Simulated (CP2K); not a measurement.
WAu:

```
W Au
1.0
     3.88623    0.00000    0.00000
     1.94311    3.36557    0.00000
     1.94311    1.12186    3.17309
W Au
1 1
Direct
  0.00000 0.00000 0.00000
  0.75000 0.75000 0.75000
```

The cell was built by a generator and needn't be a form met in nature.

Base run:

* Program: CP2K 2026.2
* Functional: PBE
* Potentials or basis: GTH_POTENTIALS W GTH-PADE-q14, Au GTH-PADE-q11; DZVP-MOLOPT-SR-GTH basis
* Density cutoff: 6123 eV
* k mesh: 8 × 8 × 8
* Occupations: fermi-dirac, width 0.05 eV
* Spin: no spin polarisation

Its results: band gap on the k mesh none (metal or under the smearing width); pressure 32.0 GPa.

Problem. The run is repeated on the same cell with these changes: potentials or basis from GTH_POTENTIALS W GTH-PADE-q14, Au GTH-PADE-q11; DZVP-MOLOPT-SR-GTH basis to GTH_POTENTIALS W GTH-BLYP-q14, Au GTH-BLYP-q11; DZVP-MOLOPT-SR-GTH basis; potentials from W GTH-PADE-q14 of GTH_POTENTIALS, Au GTH-PADE-q11 of GTH_POTENTIALS to W GTH-BLYP-q14 of GTH_POTENTIALS, Au GTH-BLYP-q11 of GTH_POTENTIALS. What comes out?

Solution. Band gap on the k mesh none (metal or under the smearing width); pressure 38.0 GPa.

Caveats: the potentials were made for another functional, which shifts forces and pressure; the pressure on the cell as given is tens of GPa; the basis of atomic orbitals isn't converged, which shifts pressures, moduli and gaps.

Run times: of two timed runs behind this (PBE single point; inputs of 2 atoms), the shorter took 45 s of wall time and the longer 50 s, on one thread of Arm Neoverse V2. Launch command: `OMP_NUM_THREADS=1 cp2k.psmp -i wau_scf.inp -o wau_scf.out`. The hosts were shared, so the times are rough.
